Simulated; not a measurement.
# C3H8BFO: shift of H8 from C1 to B3

Wanted: the energy profile along the shift of H8 from C1 to B3, from relaxed end points and a band of images. SMILES of the start: CC(BO)CF.

Program: an electronic-structure code. Level of theory: RKS PBE-D4/def2-SVP. These are calculated values, not measurements.

### 1 Starting point

Bond lengths: C1–C2 1.533 Å, C2–B3 1.593 Å, B3–O4 1.423 Å, C2–C5 1.528 Å, C5–F6 1.403 Å, C1–H7 1.130 Å, C1–H8 1.052 Å, C1–H9 1.167 Å, C2–H10 1.136 Å, B3–H11 1.212 Å, O4–H12 0.998 Å, C5–H13 1.139 Å, C5–H14 1.157 Å. Angles (14 of 22 angles, heavy atoms first): C1–C2–B3 108.9°, C1–C2–C5 113.4°, B3–C2–C5 109.7°, C2–B3–O4 125.6°, C2–C5–F6 111.0°, C1–C2–H10 106.8°, B3–C2–H10 109.3°, C5–C2–H10 108.7°, C2–C1–H7 107.7°, C2–C1–H8 111.7°, C2–C1–H9 106.8°, C2–B3–H11 117.3°, O4–B3–H11 117.1°, B3–O4–H12 103.4°.

Structure file:

```xyz
14

C    -0.6943   -1.1973    0.4846
C     0.2101    0.0410    0.4974
B     1.2524   -0.0699   -0.7024
O     0.9251   -0.0520   -2.0875
C    -0.5610    1.3561    0.3915
F     0.2990    2.4557    0.5285
H    -1.3070   -1.1663   -0.4649
H    -0.1365   -2.0872    0.5525
H    -1.4417   -1.0781    1.3733
H     0.7711    0.0272    1.4849
H     2.4267   -0.1454   -0.4138
H     0.7308   -1.0090   -2.2924
H    -1.1557    1.4645   -0.5735
H    -1.3318    1.4315    1.2507
```

### 2 Relaxing end A

input.yaml

```yaml
crystal:
  periodic: [false, false, false]
  atoms:
    - { symbol: C, position_ang: [-0.6943, -1.1973, 0.4846] }
    - { symbol: C, position_ang: [0.2101, 0.041, 0.4974] }
    - { symbol: B, position_ang: [1.2524, -0.0699, -0.7024] }
    - { symbol: O, position_ang: [0.9251, -0.052, -2.0875] }
    - { symbol: C, position_ang: [-0.561, 1.3561, 0.3915] }
    - { symbol: F, position_ang: [0.299, 2.4557, 0.5285] }
    - { symbol: H, position_ang: [-1.307, -1.1663, -0.4649] }
    - { symbol: H, position_ang: [-0.1365, -2.0872, 0.5525] }
    - { symbol: H, position_ang: [-1.4417, -1.0781, 1.3733] }
    - { symbol: H, position_ang: [0.7711, 0.0272, 1.4849] }
    - { symbol: H, position_ang: [2.4267, -0.1454, -0.4138] }
    - { symbol: H, position_ang: [0.7308, -1.009, -2.2924] }
    - { symbol: H, position_ang: [-1.1557, 1.4645, -0.5735] }
    - { symbol: H, position_ang: [-1.3318, 1.4315, 1.2507] }
basis:
  gaussian: { orbitals: def2-SVP }
hamiltonian:
  xc: pbe
  dispersion: d4
relax:
  f_tol: 0.02
  max_steps: 50
```

Command:

```sh
$ dft run input.yaml --threads 2 --pin off --max-ram 3072MiB --backend cpu --events-out ev --progress --plain --runs-dir out
```

The log of the run (excerpt; [...] marks lines left out):

```text
Warning: RAYON_NUM_THREADS=2 ignored (pool sized by the plan → 2); use --threads N
[...]
Functional definition: PBE
[...]
1383 factors; their error is unknown
[...]
mean field -8664.88187505 eV, -318.4285356403 hartree, gradient 3.3e-5 eV, S^2 0.000000; 0 other end points of the search recorded, 0 dependent functions left out
[...]
reference -8664.88190866 eV, -318.4285368752 hartree; 24, 24 occupied and 100, 100 virtual orbitals, 1383 factors
relax step   1: F+E_penalty+E_count = -8665.13635719 eV  Δ(F+E_penalty+E_count) = +0.000e0 eV  max|allowed force component| = 2.686e0 eV/Å  Δτ_max = 0.0000 Å  (30 SCF iters, accepted)
[...]
relax step   6: F+E_penalty+E_count = -8665.92180456 eV  Δ(F+E_penalty+E_count) = -1.974e-1 eV  max|allowed force component| = 1.427e0 eV/Å  Δτ_max = 0.1995 Å  (37 SCF iters, accepted)
[...]
relax step  11: F+E_penalty+E_count = -8666.11364207 eV  Δ(F+E_penalty+E_count) = -2.569e-3 eV  max|allowed force component| = 3.529e-2 eV/Å  Δτ_max = 0.0221 Å  (31 SCF iters, accepted)
[...]
relax step  16: F+E_penalty+E_count = -8666.11647046 eV  Δ(F+E_penalty+E_count) = -1.228e-3 eV  max|allowed force component| = 1.872e-1 eV/Å  Δτ_max = 0.1327 Å  (29 SCF iters, accepted)
[...]
relax step  20: F+E_penalty+E_count = -8666.12667026 eV  Δ(F+E_penalty+E_count) = -4.405e-3 eV  max|allowed force component| = 3.771e-1 eV/Å  Δτ_max = 0.0860 Å  (30 SCF iters, accepted)
relax step  21: F+E_penalty+E_count = -8666.13796396 eV  Δ(F+E_penalty+E_count) = -1.129e-2 eV  max|allowed force component| = 1.551e-1 eV/Å  Δτ_max = 0.1999 Å  (29 SCF iters, accepted)
```

### 3 More of the same log: end point A relaxed

Output, continued:

```text
relax step  22: F+E_penalty+E_count = -8666.14552974 eV  Δ(F+E_penalty+E_count) = -7.566e-3 eV  max|allowed force component| = 4.036e-1 eV/Å  Δτ_max = 0.1949 Å  (29 SCF iters, accepted)
relax step  23: F+E_penalty+E_count = -8666.15464454 eV  Δ(F+E_penalty+E_count) = -9.115e-3 eV  max|allowed force component| = 4.306e-1 eV/Å  Δτ_max = 0.1198 Å  (29 SCF iters, accepted)
relax step  24: F+E_penalty+E_count = -8666.16682088 eV  Δ(F+E_penalty+E_count) = -1.218e-2 eV  max|allowed force component| = 4.408e-1 eV/Å  Δτ_max = 0.1957 Å  (29 SCF iters, accepted)
relax step  25: F+E_penalty+E_count = -8666.19313475 eV  Δ(F+E_penalty+E_count) = -2.631e-2 eV  max|allowed force component| = 4.246e-1 eV/Å  Δτ_max = 0.1952 Å  (29 SCF iters, accepted)
relax step  26: F+E_penalty+E_count = -8666.24209201 eV  Δ(F+E_penalty+E_count) = -4.896e-2 eV  max|allowed force component| = 2.040e-1 eV/Å  Δτ_max = 0.2000 Å  (28 SCF iters, accepted)
relax step  27: F+E_penalty+E_count = -8666.28701799 eV  Δ(F+E_penalty+E_count) = -4.493e-2 eV  max|allowed force component| = 1.886e-1 eV/Å  Δτ_max = 0.1951 Å  (29 SCF iters, accepted)
[...]
relax step  28: F+E_penalty+E_count = -8666.30982473 eV  Δ(F+E_penalty+E_count) = -2.281e-2 eV  max|allowed force component| = 3.727e-1 eV/Å  Δτ_max = 0.1936 Å  (29 SCF iters, accepted)
these checks for a lower state are left out or cut short: starts, cluster_reference, orbital_swaps, neighbouring_geometries, increment
1383 factors; their error is unknown
mean field -8666.05349536 eV, -318.4715918925 hartree, gradient 1.0e-5 eV, S^2 0.000000; 0 other end points of the search recorded, 0 dependent functions left out
the calculation of the forces begins
reference -8666.05352950 eV, -318.4715931469 hartree; 24, 24 occupied and 100, 100 virtual orbitals, 1383 factors
relax step  29: F+E_penalty+E_count = -8666.30993738 eV  Δ(F+E_penalty+E_count) = -1.127e-4 eV  max|allowed force component| = 2.216e-1 eV/Å  Δτ_max = 0.1994 Å  (29 SCF iters, accepted)
these checks for a lower state are left out or cut short: starts, cluster_reference, orbital_swaps, neighbouring_geometries, increment
1383 factors; their error is unknown
mean field evaluation 224: about -8666.0676 eV, gradient 1.6e-3 eV
mean field -8666.06762190 eV, -318.4721110334 hartree, gradient 2.4e-5 eV, S^2 0.000000; 0 other end points of the search recorded, 0 dependent functions left out
the calculation of the forces begins
reference -8666.06765603 eV, -318.4721122875 hartree; 24, 24 occupied and 100, 100 virtual orbitals, 1383 factors
relax step  30: F+E_penalty+E_count = -8666.32392341 eV  Δ(F+E_penalty+E_count) = -1.399e-2 eV  max|allowed force component| = 3.042e-1 eV/Å  Δτ_max = 0.0487 Å  (30 SCF iters, accepted)
these checks for a lower state are left out or cut short: starts, cluster_reference, orbital_swaps, neighbouring_geometries, increment
1383 factors; their error is unknown
mean field -8666.07059443 eV, -318.4722202715 hartree, gradient 2.3e-5 eV, S^2 0.000000; 0 other end points of the search recorded, 0 dependent functions left out
the calculation of the forces begins
reference -8666.07062861 eV, -318.4722215277 hartree; 24, 24 occupied and 100, 100 virtual orbitals, 1383 factors
relax step  31: F+E_penalty+E_count = -8666.32636619 eV  Δ(F+E_penalty+E_count) = -2.443e-3 eV  max|allowed force component| = 1.705e-1 eV/Å  Δτ_max = 0.0450 Å  (30 SCF iters, accepted)
these checks for a lower state are left out or cut short: starts, cluster_reference, orbital_swaps, neighbouring_geometries, increment
1383 factors; their error is unknown
mean field -8666.07371830 eV, -318.4723350718 hartree, gradient 2.4e-5 eV, S^2 0.000000; 0 other end points of the search recorded, 0 dependent functions left out
the calculation of the forces begins
reference -8666.07375247 eV, -318.4723363275 hartree; 24, 24 occupied and 100, 100 virtual orbitals, 1383 factors
relax step  32: F+E_penalty+E_count = -8666.32973512 eV  Δ(F+E_penalty+E_count) = -3.369e-3 eV  max|allowed force component| = 6.130e-2 eV/Å  Δτ_max = 0.0345 Å  (30 SCF iters, accepted)
these checks for a lower state are left out or cut short: starts, cluster_reference, orbital_swaps, neighbouring_geometries, increment
1383 factors; their error is unknown
mean field -8666.07454986 eV, -318.4723656309 hartree, gradient 2.4e-5 eV, S^2 0.000000; 0 other end points of the search recorded, 0 dependent functions left out
the calculation of the forces begins
reference -8666.07458399 eV, -318.4723668853 hartree; 24, 24 occupied and 100, 100 virtual orbitals, 1383 factors
relax step  33: F+E_penalty+E_count = -8666.33062375 eV  Δ(F+E_penalty+E_count) = -8.886e-4 eV  max|allowed force component| = 2.905e-2 eV/Å  Δτ_max = 0.0314 Å  (31 SCF iters, accepted)
these checks for a lower state are left out or cut short: starts, cluster_reference, orbital_swaps, neighbouring_geometries, increment
1383 factors; their error is unknown
mean field -8666.07487118 eV, -318.4723774395 hartree, gradient 2.4e-5 eV, S^2 0.000000; 0 other end points of the search recorded, 0 dependent functions left out
the calculation of the forces begins
reference -8666.07490533 eV, -318.4723786942 hartree; 24, 24 occupied and 100, 100 virtual orbitals, 1383 factors
relax step  34: F+E_penalty+E_count = -8666.33082643 eV  Δ(F+E_penalty+E_count) = -2.027e-4 eV  max|allowed force component| = 1.716e-2 eV/Å  Δτ_max = 0.0147 Å  (31 SCF iters, accepted)
1383 factors; their error is unknown
mean field evaluation 256: about -8666.0749 eV, gradient 2.7e-5 eV
mean field -8666.07487118 eV, -318.4723774395 hartree, gradient 2.7e-5 eV, S^2 0.000000; 1 other end points of the search recorded, 0 dependent functions left out
the calculation of the forces begins
reference -8666.07490533 eV, -318.4723786942 hartree; 24, 24 occupied and 100, 100 virtual orbitals, 1383 factors
Total energy: -8666.33086057 eV, -318.4817848759 hartree
Atom 0 at    -0.612810    -1.279172     0.802088 Å, force    -0.001001     0.005642    -0.002865 eV/Å
Atom 1 at     0.180355    -0.034149     0.371062 Å, force     0.000978    -0.002645    -0.004679 eV/Å
Atom 2 at     1.234189    -0.343544    -0.791063 Å, force     0.017163    -0.014002    -0.003684 eV/Å
Atom 3 at     1.590785     0.566351    -1.729901 Å, force    -0.012238     0.004274     0.008619 eV/Å
Atom 4 at    -0.769598     1.114608     0.051239 Å, force    -0.001548     0.008575     0.010988 eV/Å
Atom 5 at    -0.058384     2.249734    -0.399763 Å, force     0.001033    -0.003518    -0.003424 eV/Å
Atom 6 at    -1.250487    -1.660721    -0.023177 Å, force    -0.001438    -0.001242    -0.001067 eV/Å
Atom 7 at     0.071292    -2.101037     1.089537 Å, force     0.002965    -0.003415    -0.000480 eV/Å
Atom 8 at    -1.278165    -1.076544     1.668036 Å, force    -0.002312     0.000020     0.003273 eV/Å
Atom 9 at     0.814514     0.285222     1.235601 Å, force    -0.002655     0.007862    -0.000920 eV/Å
Atom 10 at     1.783818    -1.434049    -0.858048 Å, force    -0.000446     0.001278    -0.003917 eV/Å
Atom 11 at     1.126116     1.417973    -1.570304 Å, force     0.001007    -0.002256     0.003204 eV/Å
Atom 12 at    -1.484234     0.829507    -0.753800 Å, force    -0.001124    -0.000797    -0.003238 eV/Å
Atom 13 at    -1.360190     1.436621     0.937392 Å, force    -0.000384     0.000224    -0.001811 eV/Å
Dipole moment:    -0.385903     0.018910     0.279850 e Å
```

Wall time 98 s (2 threads of Arm Neoverse V1, shared host); peak memory 0.16 GiB.

The steps of the relaxation, one in 2:

```
step  energy from step 1 (eV)  largest force component (eV/Å)
   1                   0.0000                          2.6864
   3                  -0.3398                          0.8937
   5                  -0.5881                          1.1698
   7                  -0.9430                          0.5662
   9                  -0.9698                          0.3826
  11                  -0.9773                          0.0353
  13                  -0.9779                          0.0603
  15                  -0.9789                          0.0852
  17                  -0.9816                          0.1523
  19                  -0.9859                          0.5162
  21                  -1.0016                          0.1551
  23                  -1.0183                          0.4306
  25                  -1.0568                          0.4246
  27                  -1.1507                          0.1886
  29                  -1.1736                          0.2216
  31                  -1.1900                          0.1705
  33                  -1.1943                          0.0291
  34                  -1.1945                          0.0172
```

Step 1 is the start. 1 step was tried and not accepted (marked x).

After: Bond lengths: C1–C2 1.538 Å, C2–B3 1.599 Å, B3–O4 1.355 Å, C2–C5 1.525 Å, C5–F6 1.413 Å, C1–H7 1.111 Å, C1–H8 1.107 Å, C1–H9 1.111 Å, C2–H10 1.119 Å, B3–H11 1.223 Å, O4–H12 0.983 Å, C5–H13 1.114 Å, C5–H14 1.113 Å. Angles (14 of 22 angles, heavy atoms first): C1–C2–B3 112.8°, C1–C2–C5 110.3°, B3–C2–C5 113.8°, C2–B3–O4 123.2°, C2–C5–F6 111.0°, C1–C2–H10 107.9°, B3–C2–H10 104.1°, C5–C2–H10 107.5°, C2–C1–H7 111.5°, C2–C1–H8 110.8°, C2–C1–H9 112.3°, C2–B3–H11 120.6°, O4–B3–H11 116.3°, B3–O4–H12 110.2°.

### 4 Relaxing end B

The second end starts from a geometry with the move made by hand.

Changes to input.yaml since step 2:

```diff
@@ -10,3 +10,3 @@
     - { symbol: H, position_ang: [-1.307, -1.1663, -0.4649] }
-    - { symbol: H, position_ang: [-0.1365, -2.0872, 0.5525] }
+    - { symbol: H, position_ang: [0.20141, -0.58357, -0.68116] }
     - { symbol: H, position_ang: [-1.4417, -1.0781, 1.3733] }
```

Command:

```sh
$ dft run input.yaml --threads 2 --pin off --max-ram 3072MiB --backend cpu --events-out ev --progress --plain --runs-dir out
```

The log of the run (excerpt; [...] marks lines left out):

```text
Warning: RAYON_NUM_THREADS=2 ignored (pool sized by the plan → 2); use --threads N
[...]
[... 1 set-up line as earlier in the session ...]
[...]
1383 factors; their error is unknown
[...]
mean field -8658.47739512 eV, -318.1931753438 hartree, gradient 3.3e-5 eV, S^2 0.000000; 1 other end points of the search recorded, 0 dependent functions left out
[...]
reference -8658.47742781 eV, -318.1931765453 hartree; 24, 24 occupied and 100, 100 virtual orbitals, 1383 factors
[...]
relax step  19: F+E_penalty+E_count = -8666.19192752 eV  Δ(F+E_penalty+E_count) = -9.147e-5 eV  max|allowed force component| = 4.450e-2 eV/Å  Δτ_max = 0.0286 Å  (31 SCF iters, accepted)
[...]
relax step  24: F+E_penalty+E_count = -8666.19292063 eV  Δ(F+E_penalty+E_count) = +5.900e-5 eV  max|allowed force component| = 1.277e-1 eV/Å  Δτ_max = 0.0879 Å  (29 SCF iters, rejected (line search))
relax step  25: F+E_penalty+E_count = -8666.19315843 eV  Δ(F+E_penalty+E_count) = -1.788e-4 eV  max|allowed force component| = 5.900e-2 eV/Å  Δτ_max = 0.0439 Å  (30 SCF iters, accepted)
```

### 5 The log goes on: end point B relaxed

The log, continued (excerpt; [...] marks lines left out):

```text
relax step  26: F+E_penalty+E_count = -8666.19362956 eV  Δ(F+E_penalty+E_count) = -4.711e-4 eV  max|allowed force component| = 5.501e-2 eV/Å  Δτ_max = 0.0482 Å  (30 SCF iters, accepted)
[...]
relax step  28: F+E_penalty+E_count = -8666.19422543 eV  Δ(F+E_penalty+E_count) = -2.382e-4 eV  max|allowed force component| = 5.780e-2 eV/Å  Δτ_max = 0.0198 Å  (30 SCF iters, accepted)
[...]
Atom 10 at     2.212891    -0.785953    -0.686632 Å, force     0.001010     0.000681     0.000982 eV/Å
Atom 11 at     1.512178     0.192713    -2.703500 Å, force    -0.005177    -0.001905    -0.002074 eV/Å
Atom 12 at    -1.195724     1.429718    -0.618301 Å, force    -0.000276     0.000377    -0.000325 eV/Å
Atom 13 at    -1.269453     1.543967     1.182064 Å, force     0.000276    -0.000431     0.000289 eV/Å
Dipole moment:    -0.007327    -0.359052    -0.192494 e Å
```

Wall time 97 s (2 threads of Arm Neoverse V1, shared host); peak memory 0.16 GiB.

Step by step, one in 2:

```csv
step,energy from step 1 (eV),largest force component (eV/Å)
1,0.0000,5.7579
3,-2.3235,3.2535
5,-4.7163,3.8929
7,-6.4926,1.5491
9,-7.0795,1.0549
11,-7.3301,0.3878
13,-7.4184,0.4683
15,-7.4453,0.1467
17,-7.4486,0.0237
19,-7.4489,0.0445
21,-7.4492,0.0176
23,-7.4499,0.0324
25,-7.4501,0.0590
27,-7.4509,0.0724
29,-7.4514,0.0457
31,-7.4518,0.0278
33x,-7.4517,0.0341
34,-7.4518,0.0058
```

Step 1 is the start. 3 steps were tried and not accepted (marked x).

After: Bond lengths: C1–C2 1.543 Å, C2–B3 1.585 Å, B3–O4 1.362 Å, C2–C5 1.523 Å, C5–F6 1.393 Å, C1–H7 1.110 Å, C1–H8 1.109 Å, C1–H9 1.111 Å, C2–H10 1.113 Å, B3–H11 1.226 Å, O4–H12 0.973 Å, C5–H13 1.114 Å, C5–H14 1.115 Å. Angles (14 of 22 angles, heavy atoms first): C1–C2–B3 108.4°, C1–C2–C5 111.3°, B3–C2–C5 113.0°, C2–B3–O4 118.4°, C2–C5–F6 110.1°, C1–C2–H10 108.0°, B3–C2–H10 108.3°, C5–C2–H10 107.8°, C2–C1–H7 111.4°, C2–C1–H8 111.5°, C2–C1–H9 111.6°, C2–B3–H11 121.8°, O4–B3–H11 119.7°, B3–O4–H12 112.6°.

Pairs that crossed the distance rule for bonds on the way: came closer C1–H8; moved apart B3–H8.

[end of part 1 of 4]
